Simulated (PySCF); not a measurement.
# From one method to the next for BiC, part 4 of 4

PySCF 2.14.0; each run moves one setting of the base script, with the edits that it forces. The steps go on from the part before.

## (6) Lda,vwn (UKS)

Variant 4 changes functional: none (Hartree–Fock) → lda,vwn; SCF type: UHF → UKS; step after the SCF: mp2 → analyze.

input.py

```python
from pyscf import gto, dft

mol = gto.M(
    atom='Bi 0 0 0; C 0 0 2.061',
    basis='jorge-dzp',
    charge=0,
    spin=1,
    verbose=4,
)
mf = dft.UKS(mol, xc='lda,vwn')
mf.kernel()
mf.analyze()
print('orbital energies (hartree):', [e[max(0, n-3):n+3].round(4) for e, n in zip(mf.mo_energy, mol.nelec)])
```

On the command line:

```bash
> OMP_NUM_THREADS=1 python input.py
```

Output:

```text
[... 37 set-up lines left out, the same as in an earlier log ...]
XC functionals = lda,vwn
    P. A. M. Dirac.,  Math. Proc. Cambridge Philos. Soc. 26, 376 (1930)
    F. Bloch.,  Z. Phys. 57, 545 (1929)
    S. H. Vosko, L. Wilk, and M. Nusair.,  Can. J. Phys. 58, 1200 (1980)
[... 11 set-up lines left out, the same as in an earlier log ...]
init E= -19779.2024437369
[... the frontier-level lines of each cycle are left out ...]

cycle= 1 E= -20045.5727123474  delta_E= -266  |g|= 1.84  |ddm|= 28.6
cycle= 2 E= -20041.7779924492  delta_E= 3.79  |g|= 2.31  |ddm|= 5.23
cycle= 3 E= -20044.2347984406  delta_E= -2.46  |g|= 1.33  |ddm|= 4.83
cycle= 4 E= -20044.8753898017  delta_E= -0.641  |g|= 1.33  |ddm|= 3.61
cycle= 5 E= -20045.5540144258  delta_E= -0.679  |g|= 0.983  |ddm|= 0.891
cycle= 6 E= -20045.7931616229  delta_E= -0.239  |g|= 0.791  |ddm|= 0.308
cycle= 7 E= -20045.6573459705  delta_E= 0.136  |g|= 0.865  |ddm|= 0.35
cycle= 8 E= -20046.077642098  delta_E= -0.42  |g|= 0.368  |ddm|= 0.569
cycle= 9 E= -20046.1648110654  delta_E= -0.0872  |g|= 0.0581  |ddm|= 0.47
cycle= 10 E= -20046.1671454682  delta_E= -0.00233  |g|= 0.00793  |ddm|= 0.0824
cycle= 11 E= -20046.1671580751  delta_E= -1.26e-05  |g|= 0.00708  |ddm|= 0.0104
cycle= 12 E= -20046.1671958168  delta_E= -3.77e-05  |g|= 0.000792  |ddm|= 0.0096
cycle= 13 E= -20046.1672002239  delta_E= -4.41e-06  |g|= 0.000737  |ddm|= 0.00788
cycle= 14 E= -20046.1672021577  delta_E= -1.93e-06  |g|= 0.000342  |ddm|= 0.0066
cycle= 15 E= -20046.1672023547  delta_E= -1.97e-07  |g|= 8.35e-05  |ddm|= 0.00193
cycle= 16 E= -20046.1672023674  delta_E= -1.27e-08  |g|= 7.5e-06  |ddm|= 0.000622
cycle= 17 E= -20046.1672023675  delta_E= -5.09e-11  |g|= 9.15e-07  |ddm|= 1.7e-05
Extra cycle  E= -20046.1672023675  delta_E= 3.64e-12  |g|= 1.2e-06  |ddm|= 4.3e-06
converged SCF energy = -20046.1672023675  <S^2> = 0.85541497  2S+1 = 2.1027743
**** SCF Summaries ****
Total Energy =                      -20046.167202367476420
Nuclear Repulsion Energy =             127.865235826375539
One-electron Energy =               -27822.465492316110613
Two-electron Energy =                 7648.433054122258000
Two-electron Coulomb Energy =         8008.320245994538709
DFT Exchange-Correlation Energy =     -359.887191872281051
**** MO energy ****
                             alpha | beta                alpha | beta
MO #1   energy= -2983.50584415348  | -2983.50585348782  occ= 1 | 1
MO #2   energy= -490.181234358489  | -490.181050905099  occ= 1 | 1
MO #3   energy= -490.180868275647  | -490.180953640004  occ= 1 | 1
MO #4   energy= -490.180868275646  | -490.180953640004  occ= 1 | 1
MO #5   energy= -485.559302458733  | -485.559293860451  occ= 1 | 1
MO #6   energy= -113.720306567719  | -113.720136936923  occ= 1 | 1
MO #7   energy= -113.7188489133    | -113.718934139731  occ= 1 | 1
MO #8   energy= -113.7188489133    | -113.718934139731  occ= 1 | 1
MO #9   energy= -113.330042743598  | -113.330041854974  occ= 1 | 1
MO #10  energy= -97.9939354229982  | -97.9938104204725  occ= 1 | 1
MO #11  energy= -97.9937539640979  | -97.993694511185   occ= 1 | 1
MO #12  energy= -97.9937539640977  | -97.9936945111844  occ= 1 | 1
MO #13  energy= -97.9933631241479  | -97.9934768685057  occ= 1 | 1
MO #14  energy= -97.9933631220057  | -97.9934768664393  occ= 1 | 1
MO #15  energy= -25.2351181749221  | -25.2351074736608  occ= 1 | 1
MO #16  energy= -23.936633395105   | -23.9363337394284  occ= 1 | 1
MO #17  energy= -23.9352148481456  | -23.93534891076    occ= 1 | 1
MO #18  energy= -23.9352148481453  | -23.9353489107599  occ= 1 | 1
MO #19  energy= -15.9816051637413  | -15.9813837923078  occ= 1 | 1
MO #20  energy= -15.9806388360539  | -15.9805175768826  occ= 1 | 1
MO #21  energy= -15.9806388360537  | -15.9805175768825  occ= 1 | 1
MO #22  energy= -15.9796643459911  | -15.9798641556085  occ= 1 | 1
MO #23  energy= -15.9796635802639  | -15.9798633907524  occ= 1 | 1
MO #24  energy= -9.90966188216208  | -9.89014716694456  occ= 1 | 1
MO #25  energy= -7.0106406160436   | -7.01040493172732  occ= 1 | 1
MO #26  energy= -7.01045390940614  | -7.0102713618118   occ= 1 | 1
MO #27  energy= -7.01045390940605  | -7.01027136181165  occ= 1 | 1
MO #28  energy= -7.00996260493364  | -7.00994304650001  occ= 1 | 1
MO #29  energy= -7.00995950373081  | -7.00993999251505  occ= 1 | 1
MO #30  energy= -7.00929479843688  | -7.00956063039344  occ= 1 | 1
MO #31  energy= -7.00929479843685  | -7.00956063039332  occ= 1 | 1
MO #32  energy= -4.28177059254782  | -4.28168246788147  occ= 1 | 1
MO #33  energy= -3.50133188973742  | -3.50014590086915  occ= 1 | 1
MO #34  energy= -3.49725925046622  | -3.49772774616507  occ= 1 | 1
MO #35  energy= -3.49725925046611  | -3.49772774616505  occ= 1 | 1
MO #36  energy= -1.10562103647798  | -1.10291118060284  occ= 1 | 1
MO #37  energy= -1.09498707151932  | -1.09422523263125  occ= 1 | 1
MO #38  energy= -1.09498707151908  | -1.09422523263107  occ= 1 | 1
MO #39  energy= -1.09006269755533  | -1.09172257184151  occ= 1 | 1
MO #40  energy= -1.0900624562963   | -1.09172233498631  occ= 1 | 1
MO #41  energy= -0.565417166007961 | -0.53148790357406  occ= 1 | 1
MO #42  energy= -0.362151628232553 | -0.341361653013073 occ= 1 | 1
MO #43  energy= -0.262061723020492 | -0.227280993844027 occ= 1 | 1
MO #44  energy= -0.242098445387859 | -0.227280993843727 occ= 1 | 1
MO #45  energy= -0.242098445387519 | -0.209560637919108 occ= 1 | 0
MO #46  energy= -0.137869273598217 | -0.115650146069614 occ= 0 | 0
MO #47  energy= -0.137869273597915 | -0.115650146069276 occ= 0 | 0
MO #48  energy= -0.014002545182766 | -0.000705913329934138 occ= 0 | 0
MO #49  energy= 0.212130767964123  | 0.208758223651724  occ= 0 | 0
MO #50  energy= 0.212130767964276  | 0.208758223651968  occ= 0 | 0
MO #51  energy= 0.227152677885797  | 0.228713996502343  occ= 0 | 0
MO #52  energy= 0.250611155300736  | 0.266437400575523  occ= 0 | 0
MO #53  energy= 0.303911719484928  | 0.344714752075799  occ= 0 | 0
MO #54  energy= 0.323407517820497  | 0.348985575052894  occ= 0 | 0
MO #55  energy= 0.323407517820614  | 0.348985575053097  occ= 0 | 0
MO #56  energy= 0.67304247215111   | 0.704477633661298  occ= 0 | 0
MO #57  energy= 1.09824147192304   | 1.14696837982928   occ= 0 | 0
MO #58  energy= 1.09824147192312   | 1.1469683798295    occ= 0 | 0
MO #59  energy= 1.19034317867466   | 1.22798986119426   occ= 0 | 0
MO #60  energy= 1.20460363000114   | 1.24763182922823   occ= 0 | 0
MO #61  energy= 1.20460493400638   | 1.24763310460542   occ= 0 | 0
MO #62  energy= 1.4152798823693    | 1.41314750446477   occ= 0 | 0
MO #63  energy= 1.41527988236935   | 1.41314750446484   occ= 0 | 0
MO #64  energy= 1.41540513702429   | 1.41584434851084   occ= 0 | 0
MO #65  energy= 1.41540786179566   | 1.4158471181321    occ= 0 | 0
MO #66  energy= 1.44654245627508   | 1.45284130157548   occ= 0 | 0
MO #67  energy= 1.44654245627517   | 1.45284130157566   occ= 0 | 0
MO #68  energy= 1.48737891065216   | 1.49931847026906   occ= 0 | 0
MO #69  energy= 1.66689970048629   | 1.66206812421108   occ= 0 | 0
MO #70  energy= 1.66690384378883   | 1.66207220141455   occ= 0 | 0
MO #71  energy= 1.78812802125239   | 1.79768196176979   occ= 0 | 0
MO #72  energy= 1.78812802125251   | 1.79768196176999   occ= 0 | 0
MO #73  energy= 2.20354594013136   | 2.22658578584887   occ= 0 | 0
MO #74  energy= 18.229956954731    | 18.2622307117447   occ= 0 | 0
MO #75  energy= 28.9883802581963   | 28.988394364248    occ= 0 | 0
MO #76  energy= 134.649967647389   | 134.649857142121   occ= 0 | 0
MO #77  energy= 134.649967647392   | 134.649857142124   occ= 0 | 0
MO #78  energy= 134.743476341487   | 134.743714038245   occ= 0 | 0

To work with the spin densities directly, `use mulliken_meta_spin()` only printing them here.

 ** Mulliken spin pop alpha/beta on meta-lowdin orthogonal AOs **
 ** Mulliken Spin Density (per AO)  **
spin_pop of  0 Bi 1s        0.00000
spin_pop of  0 Bi 2s        0.00000
spin_pop of  0 Bi 3s        0.00000
spin_pop of  0 Bi 4s       -0.00002
spin_pop of  0 Bi 5s       -0.00012
spin_pop of  0 Bi 6s        0.00643
spin_pop of  0 Bi 7s        0.00538
spin_pop of  0 Bi 8s        0.00041
spin_pop of  0 Bi 2px      -0.00000
spin_pop of  0 Bi 2py      -0.00000
spin_pop of  0 Bi 2pz       0.00000
spin_pop of  0 Bi 3px      -0.00000
spin_pop of  0 Bi 3py      -0.00000
spin_pop of  0 Bi 3pz       0.00000
spin_pop of  0 Bi 4px      -0.00002
spin_pop of  0 Bi 4py      -0.00002
spin_pop of  0 Bi 4pz       0.00005
spin_pop of  0 Bi 5px      -0.00002
spin_pop of  0 Bi 5py      -0.00002
spin_pop of  0 Bi 5pz       0.00013
spin_pop of  0 Bi 6px      -0.22565
spin_pop of  0 Bi 6py      -0.22565
spin_pop of  0 Bi 6pz       0.22654
spin_pop of  0 Bi 7px       0.00010
spin_pop of  0 Bi 7py       0.00010
spin_pop of  0 Bi 7pz       0.00652
spin_pop of  0 Bi 8px      -0.00010
spin_pop of  0 Bi 8py      -0.00010
spin_pop of  0 Bi 8pz       0.00008
spin_pop of  0 Bi 3dxy      0.00000
spin_pop of  0 Bi 3dyz     -0.00000
spin_pop of  0 Bi 3dz^2    -0.00000
spin_pop of  0 Bi 3dxz     -0.00000
spin_pop of  0 Bi 3dx2-y2    0.00000
spin_pop of  0 Bi 4dxy      0.00000
spin_pop of  0 Bi 4dyz     -0.00000
spin_pop of  0 Bi 4dz^2    -0.00000
spin_pop of  0 Bi 4dxz     -0.00000
spin_pop of  0 Bi 4dx2-y2    0.00000
spin_pop of  0 Bi 5dxy      0.00001
spin_pop of  0 Bi 5dyz      0.00010
spin_pop of  0 Bi 5dz^2     0.00034
spin_pop of  0 Bi 5dxz      0.00010
spin_pop of  0 Bi 5dx2-y2    0.00001
spin_pop of  0 Bi 6dxy     -0.00001
spin_pop of  0 Bi 6dyz      0.00006
spin_pop of  0 Bi 6dz^2    -0.00001
spin_pop of  0 Bi 6dxz      0.00006
spin_pop of  0 Bi 6dx2-y2   -0.00001
spin_pop of  0 Bi 4f-3     -0.00000
spin_pop of  0 Bi 4f-2      0.00000
spin_pop of  0 Bi 4f-1      0.00000
spin_pop of  0 Bi 4f+0      0.00000
spin_pop of  0 Bi 4f+1      0.00000
spin_pop of  0 Bi 4f+2      0.00000
spin_pop of  0 Bi 4f+3     -0.00000
spin_pop of  0 Bi 5f-3      0.00000
spin_pop of  0 Bi 5f-2     -0.00000
spin_pop of  0 Bi 5f-1      0.00008
spin_pop of  0 Bi 5f+0      0.00018
spin_pop of  0 Bi 5f+1      0.00008
spin_pop of  0 Bi 5f+2     -0.00000
spin_pop of  0 Bi 5f+3      0.00000
spin_pop of  1 C 1s       -0.00002
spin_pop of  1 C 2s        0.13779
spin_pop of  1 C 3s        0.00284
spin_pop of  1 C 4s        0.00016
spin_pop of  1 C 2px       0.22534
spin_pop of  1 C 2py       0.22534
spin_pop of  1 C 2pz       0.61253
spin_pop of  1 C 3px       0.00027
spin_pop of  1 C 3py       0.00027
spin_pop of  1 C 3pz      -0.00034
spin_pop of  1 C 3dxy      0.00000
spin_pop of  1 C 3dyz     -0.00016
spin_pop of  1 C 3dz^2     0.00113
spin_pop of  1 C 3dxz     -0.00016
spin_pop of  1 C 3dx2-y2    0.00000
 ** Mulliken Spin Density (per atom)  **
spin density of  0 Bi =     -0.20499
spin density of  1 C =      1.20499
 ** Mulliken pop alpha/beta on meta-lowdin orthogonal AOs **
 ** Mulliken pop       alpha | beta **
pop of  0 Bi 1s        0.99951 | 0.99951
pop of  0 Bi 2s        0.99467 | 0.99466
pop of  0 Bi 3s        0.98318 | 0.98318
pop of  0 Bi 4s        0.96499 | 0.96501
pop of  0 Bi 5s        0.95653 | 0.95665
pop of  0 Bi 6s        0.85479 | 0.84836
pop of  0 Bi 7s        0.06987 | 0.06448
pop of  0 Bi 8s        0.06107 | 0.06066
pop of  0 Bi 2px       0.99750 | 0.99750
pop of  0 Bi 2py       0.99750 | 0.99750
pop of  0 Bi 2pz       0.99750 | 0.99750
pop of  0 Bi 3px       0.99668 | 0.99668
pop of  0 Bi 3py       0.99668 | 0.99668
pop of  0 Bi 3pz       0.99666 | 0.99666
pop of  0 Bi 4px       0.99572 | 0.99574
pop of  0 Bi 4py       0.99572 | 0.99574
pop of  0 Bi 4pz       0.99573 | 0.99568
pop of  0 Bi 5px       0.99722 | 0.99724
pop of  0 Bi 5py       0.99722 | 0.99724
pop of  0 Bi 5pz       0.99730 | 0.99716
pop of  0 Bi 6px       0.44585 | 0.67150
pop of  0 Bi 6py       0.44585 | 0.67150
pop of  0 Bi 6pz       0.49159 | 0.26505
pop of  0 Bi 7px       0.00179 | 0.00169
pop of  0 Bi 7py       0.00179 | 0.00169
pop of  0 Bi 7pz       0.00978 | 0.00326
pop of  0 Bi 8px       0.01269 | 0.01279
pop of  0 Bi 8py       0.01269 | 0.01279
pop of  0 Bi 8pz       0.01267 | 0.01258
pop of  0 Bi 3dxy      1.00000 | 1.00000
pop of  0 Bi 3dyz      1.00000 | 1.00000
pop of  0 Bi 3dz^2     1.00000 | 1.00000
pop of  0 Bi 3dxz      1.00000 | 1.00000
pop of  0 Bi 3dx2-y2    1.00000 | 1.00000
pop of  0 Bi 4dxy      0.99974 | 0.99974
pop of  0 Bi 4dyz      0.99973 | 0.99973
pop of  0 Bi 4dz^2     0.99971 | 0.99971
pop of  0 Bi 4dxz      0.99973 | 0.99973
pop of  0 Bi 4dx2-y2    0.99974 | 0.99974
pop of  0 Bi 5dxy      0.99998 | 0.99998
pop of  0 Bi 5dyz      0.99943 | 0.99934
pop of  0 Bi 5dz^2     0.99769 | 0.99736
pop of  0 Bi 5dxz      0.99943 | 0.99934
pop of  0 Bi 5dx2-y2    0.99998 | 0.99998
pop of  0 Bi 6dxy      0.00027 | 0.00028
pop of  0 Bi 6dyz      0.00051 | 0.00045
pop of  0 Bi 6dz^2     0.00071 | 0.00072
pop of  0 Bi 6dxz      0.00051 | 0.00045
pop of  0 Bi 6dx2-y2    0.00027 | 0.00028
pop of  0 Bi 4f-3      0.99939 | 0.99939
pop of  0 Bi 4f-2      0.99939 | 0.99939
pop of  0 Bi 4f-1      0.99939 | 0.99939
pop of  0 Bi 4f+0      0.99939 | 0.99939
pop of  0 Bi 4f+1      0.99939 | 0.99939
pop of  0 Bi 4f+2      0.99939 | 0.99939
pop of  0 Bi 4f+3      0.99939 | 0.99939
pop of  0 Bi 5f-3      0.00061 | 0.00061
pop of  0 Bi 5f-2      0.00061 | 0.00061
pop of  0 Bi 5f-1      0.00080 | 0.00072
pop of  0 Bi 5f+0      0.00102 | 0.00085
pop of  0 Bi 5f+1      0.00080 | 0.00072
pop of  0 Bi 5f+2      0.00061 | 0.00061
pop of  0 Bi 5f+3      0.00061 | 0.00061
pop of  1 C 1s        0.99986 | 0.99988
pop of  1 C 2s        0.88498 | 0.74719
pop of  1 C 3s        0.00352 | 0.00068
pop of  1 C 4s        0.00025 | 0.00009
pop of  1 C 2px       0.55107 | 0.32573
pop of  1 C 2py       0.55107 | 0.32573
pop of  1 C 2pz       0.72466 | 0.11213
pop of  1 C 3px       0.00100 | 0.00074
pop of  1 C 3py       0.00100 | 0.00074
pop of  1 C 3pz       0.00043 | 0.00077
pop of  1 C 3dxy      0.00000 | 0.00000
pop of  1 C 3dyz      0.00061 | 0.00077
pop of  1 C 3dz^2     0.00195 | 0.00082
pop of  1 C 3dxz      0.00061 | 0.00077
pop of  1 C 3dx2-y2    0.00000 | 0.00000
In total            45.00000 | 44.00000
 ** Mulliken atomic charges   ( Nelec_alpha | Nelec_beta ) **
charge of  0Bi =      0.23707  (    41.27897     41.48396 )
charge of  1C =     -0.23707  (     3.72103      2.51604 )
Dipole moment(X, Y, Z, Debye): -0.00000, -0.00000, -1.69280
orbital energies (hartree): [array([-0.2621, -0.2421, -0.2421, -0.1379, -0.1379, -0.014 ]), array([-0.3414, -0.2273, -0.2273, -0.2096, -0.1157, -0.1157])]
```

Run time: 9.2 s. Hardware: 1 thread of Arm Neoverse N1, shared host.

This run: E(SCF) = -20046.167202 Eh, ⟨S²⟩ = 0.855, μ = 1.69 D.

## (7) Comparison

What follows sums up all 4 parts.

| run | E(SCF) (hartree) | from base (eV) | cycles | gap, α spin (eV) | SCF dipole (D) | after the SCF |
| --- | --- | --- | --- | --- | --- | --- |
| base | -20050.460336 | 0 | 17 | 9.09 | 1.49 | MP2 correlation -13.442 eV, core frozen |
| revpbe (UKS) | -20055.610345 | not comparable | 18 | 2.87 | 1.69 | n/a |
| x3lyp (UKS) | -20055.646636 | not comparable | 18 | 4.40 | 1.55 | n/a |
| m06 (UKS) | -20055.183452 | not comparable | 16 | 4.62 | 1.76 | n/a |
| lda,vwn (UKS) | -20046.167202 | not comparable | 17 | 2.84 | 1.69 | n/a |

Wall time on 1 thread of Arm Neoverse N1, shared host, start-up included: base 5.1 s; revpbe (UKS) 16 s; x3lyp (UKS) 17 s; m06 (UKS) 25 s; lda,vwn (UKS) 9.2 s.

The α-spin gap between the frontier levels is 2.8 eV with lda,vwn (0 % exact exchange) and 4.6 eV with m06 (27 %): exact exchange opens it. A lower total energy from another functional means nothing by itself. The dearest run is “m06 (UKS)”, at 25 s against 5.1 s.
